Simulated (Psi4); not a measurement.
# C2H3BFN (SMILES FB1C=NC1) at TPSSh/def2-SVP

Aim: the vertical ionisation energy of C2H3BFN at TPSSh/def2-SVP, from 2 runs. The job is set up through a Python script.

The results are computed with Psi4 1.11.

2 further runs of the same task are left out: 1 that didn't finish, 1 set aside as unsound or not needed. Runs told in other sessions of the task aren't counted.

### 1 The molecule

The species is C2H3BFN (8 atoms), meant as a singlet with charge 0. As SMILES, `FB1C=NC1`. The coordinates come from a PBE0-D4/def2-TZVP relaxation.

Bond lengths: F1–B2 1.312 Å, B2–C3 1.553 Å, C3–N4 1.291 Å, B2–C5 1.580 Å, N4–C5 1.510 Å, C3–H6 1.087 Å, C5–H7 1.093 Å, C5–H8 1.090 Å. Some angles: F1–B2–C3 135.6°, F1–B2–C5 135.3°, C3–B2–C5 86.1°, B2–C3–N4 90.7°, C3–N4–C5 99.2°, B2–C5–N4 82.2°, B2–C3–H6 145.8°, N4–C3–H6 122.6°, B2–C5–H7 120.5°, B2–C5–H8 118.9°.

### 2 Energy and gradient at TPSSh/def2-SVP

calc.py

```python
import psi4

psi4.set_memory(2200000000)
psi4.set_num_threads(1)
psi4.core.set_output_file('psi4.out', False)

m = psi4.geometry("""
0 1
F
B 1 1.311859
C 2 1.553241 1 135.61418
N 3 1.290611 2 90.66778 1 151.06682
C 4 1.510305 3 99.22961 2 11.08004
H 3 1.08709 4 122.5784 5 -177.30916
H 5 1.092518 4 113.04483 3 -130.87369
H 5 1.090386 7 109.00334 4 122.73864
symmetry c1
no_reorient
no_com
""")

options = {'basis': 'def2-SVP', 'reference': 'rks', 'puream': True, 'e_convergence': 1e-09, 'd_convergence': 1e-08, 'scf_type': 'pk', 'dft_radial_points': 99, 'dft_spherical_points': 590}
psi4.set_options(options)

result, w = psi4.gradient("TPSSH", return_wfn=True)
psi4.oeprop(w, "WIBERG_LOWDIN_INDICES", "LOWDIN_CHARGES", "DIPOLE")
print('gradient / Eh bohr^-1')
print(result.np.round(6))
print(f'energy = {w.energy():.10f} Eh')
```

Run with:

```
$ python calc.py
```

psi4.out:

```text
[...]
  Running in c1 symmetry.
[...]
  Nuclear repulsion =  145.302492501054076
[...]
  Multiplicity = 1
[...]
  Nalpha       = 18
  Nbeta        = 18
[...]
    Number of basis functions: 85
[...]
   @RKS iter   1:  -257.03434027743646   -1.82422e-01   7.82917e-03 ADIIS/DIIS
[...]
   @RKS iter  12:  -257.27408339047156   -4.03588e-12   7.14214e-09 DIIS
[...]
    Orbital Energies [Eh]
    ---------------------
    Doubly Occupied:
       1A    -24.630299     2A    -14.285335     3A    -10.158226
       4A    -10.142089     5A     -6.769967     6A     -1.183746
       7A     -0.926515     8A     -0.666045     9A     -0.561565
      10A     -0.521096    11A     -0.492106    12A     -0.458363
      13A     -0.452472    14A     -0.424648    15A     -0.396889
      16A     -0.311033    17A     -0.303308    18A     -0.244748
[...]
  @RKS Final Energy:  -257.27408339047156
   => Energetics <=
    Nuclear Repulsion Energy =            145.3024925010540755
    One-Electron Energy =                -638.5890432073196052
    Two-Electron Energy =                 266.2235785230839156
    DFT Exchange-Correlation Energy =     -30.2111112072899672
    Empirical Dispersion Energy =           0.0000000000000000
    VV10 Nonlocal Energy =                  0.0000000000000000
    Total Energy =                       -257.2740833904715601
[...]
  -Total Gradient:
     Atom            X                  Y                   Z
    ------   -----------------  -----------------  -----------------
       1       -0.000747508493    -0.000066573262     0.009373724921
       2        0.002468137457     0.000641391034    -0.003707859162
       3        0.005587952650     0.003822051918     0.007268551958
       4       -0.007872215803    -0.004568546199    -0.010969433465
       5        0.000663584231     0.000938243887     0.002359442677
       6        0.001353979152     0.006913036490    -0.001385760062
       7       -0.005564631599    -0.003489945100     0.000250048955
       8        0.004110127556    -0.004200779455    -0.003197256769
[...]
 Multipole Moments:
 ------------------------------------------------------------------------------------
     Multipole            Electronic (a.u.)      Nuclear  (a.u.)        Total (a.u.)
 ------------------------------------------------------------------------------------
 L = 1.  Multiply by 2.5417464519 to convert [e a0] to [Debye]
 Dipole X            :         -1.0273515            0.7829571           -0.2443944
 Dipole Y            :         -0.9636703            1.0314399            0.0677696
 Dipole Z            :         -4.6533162            4.5216606           -0.1316556
 Magnitude           :                                                    0.2857526
[...]
```

Standard output:

```text
gradient / Eh bohr^-1
[[-7.4800e-04 -6.7000e-05  9.3740e-03]
 [ 2.4680e-03  6.4100e-04 -3.7080e-03]
 [ 5.5880e-03  3.8220e-03  7.2690e-03]
 [-7.8720e-03 -4.5690e-03 -1.0969e-02]
 [ 6.6400e-04  9.3800e-04  2.3590e-03]
 [ 1.3540e-03  6.9130e-03 -1.3860e-03]
 [-5.5650e-03 -3.4900e-03  2.5000e-04]
 [ 4.1100e-03 -4.2010e-03 -3.1970e-03]]
energy = -257.2740833905 Eh
```

Run time: 72 s. Hardware: 1 thread of Intel Xeon Platinum 8259CL at 2.50GHz (Skylake/Cascade Lake), shared host; peak memory 1.5 GiB.

### 3 The doublet cation: the energy at UTPSSh/def2-SVP

c2h3bfn.xyz

```xyz
8
C2H3BFN
F      0.213200    -1.007300     1.918400
B     -0.024100    -0.304800     0.836200
C      0.319000     1.128500     0.345800
N      0.303900     0.728600    -0.881200
C     -0.301700    -0.640600    -0.682300
H      0.656500     2.120900     0.633900
H      0.257100    -1.432700    -1.186200
H     -1.331600    -0.649700    -1.040300
```

run.py

```python
import psi4

psi4.set_memory(2200000000)
psi4.set_num_threads(1)
psi4.core.set_output_file('run.log', False)

with open('c2h3bfn.xyz') as f:
    atoms = ''.join(f.readlines()[2:])
mol = psi4.geometry('1 2\n' + atoms + 'symmetry c1\nno_reorient\nno_com')

psi4.set_options({
    'basis': 'def2-SVP',
    'reference': 'uks',
    'puream': True,
    'e_convergence': 1e-09,
    'd_convergence': 1e-08,
    'scf_type': 'pk',
    'dft_radial_points': 99,
    'dft_spherical_points': 590,
    'maxiter': 100,
})

energy_value, wavefunction = psi4.energy("tpssh", molecule=mol, return_wfn=True)
print(f'total energy {energy_value:.8f} hartree = {energy_value * 27.211386:.5f} eV')
```

Run with:

```
$ python run.py
```

run.log:

```text
[...]
  Running in c1 symmetry.
[...]
  Nuclear repulsion =  145.302480494240513
[...]
  Multiplicity = 2
[...]
  Nalpha       = 18
  Nbeta        = 17
[...]
    Number of basis functions: 85
[...]
   @UKS iter   1:  -256.76567119325716    8.62463e-02   6.60027e-03 DIIS/ADIIS
[...]
   @UKS iter  17:  -256.91735131760333   -1.81899e-12   6.78533e-09 DIIS
[...]
   @S^2 Observed:                7.601510545E-01
[...]
    Orbital Energies [Eh]
    ---------------------
    Alpha Occupied:
       1A    -24.860139     2A    -14.641655     3A    -10.453279
       4A    -10.410610     5A     -7.046371     6A     -1.409041
       7A     -1.242726     8A     -0.940801     9A     -0.854896
      10A     -0.776798    11A     -0.747626    12A     -0.710733
      13A     -0.707044    14A     -0.662300    15A     -0.658400
      16A     -0.593466    17A     -0.582189    18A     -0.562880
    Alpha Virtual:
      19A     -0.362520    20A     -0.231169    21A     -0.150641
      22A     -0.130756    23A     -0.097792    24A     -0.082898
      25A     -0.056099    26A     -0.027014    27A      0.009828
[...]
  @UKS Final Energy:  -256.91735131760333
   => Energetics <=
    Nuclear Repulsion Energy =            145.3024804942405126
    One-Electron Energy =                -628.9757281288611921
    Two-Electron Energy =                 256.6500570682882199
    DFT Exchange-Correlation Energy =     -29.8941607512709027
    Empirical Dispersion Energy =           0.0000000000000000
    VV10 Nonlocal Energy =                  0.0000000000000000
    Total Energy =                       -256.9173513176033339
  UHF NO Occupations:
  HONO-2 :   16  A 1.9990534
  HONO-1 :   17  A 1.9963808
[...]
 Multipole Moments:
 ------------------------------------------------------------------------------------
     Multipole            Electronic (a.u.)      Nuclear  (a.u.)        Total (a.u.)
 ------------------------------------------------------------------------------------
 L = 1.  Multiply by 2.5417464519 to convert [e a0] to [Debye]
 Dipole X            :         -6.8474544            6.8245569           -0.0228975
 Dipole Y            :          5.4141138           -4.7689129            0.6452009
 Dipole Z            :        -22.2006176           22.0466788           -0.1539388
 Magnitude           :                                                    0.6637060
[...]
```

On the terminal:

```text
total energy -256.91735132 hartree = -6991.07722 eV
```

It took 2.2 min on 1 thread of Intel Xeon Platinum 8259CL at 2.50GHz (Skylake/Cascade Lake), shared host; peak memory 1.5 GiB.

### 4 Summary of results

At TPSSh/def2-SVP:

| quantity | value |
| --- | --- |
| singlet C2H3BFN: total energy | -257.27408 Eh |
| singlet C2H3BFN: dipole moment | 0.73 D |
| singlet C2H3BFN: HOMO energy | -6.66 eV |
| singlet C2H3BFN: LUMO energy | -2.16 eV |
| singlet C2H3BFN: HOMO–LUMO gap | 4.50 eV |
| singlet C2H3BFN: largest force on an atom | 0.733 eV/Å |
| doublet cation: total energy | -256.91735 Eh |
| doublet cation: HOMO energy (highest over α and β) | -15.10 eV |
| doublet cation: LUMO energy (lowest over α and β) | -12.66 eV |
| doublet cation: ⟨S²⟩ | 0.760 |
| vertical ionisation energy (to the doublet cation) | 9.707 eV |

In words: Removing an electron at fixed nuclei costs 9.71 eV (224 kcal/mol). The largest force (singlet C2H3BFN) is 0.73 eV/Å: the shape isn't a stationary point for this species at this level. −ε(HOMO) before ionisation, 6.66 eV, is 3.05 eV below this ionisation energy. With no_com the log's rotational constants are taken about the origin, not the centre of mass, so they aren't the molecule's.
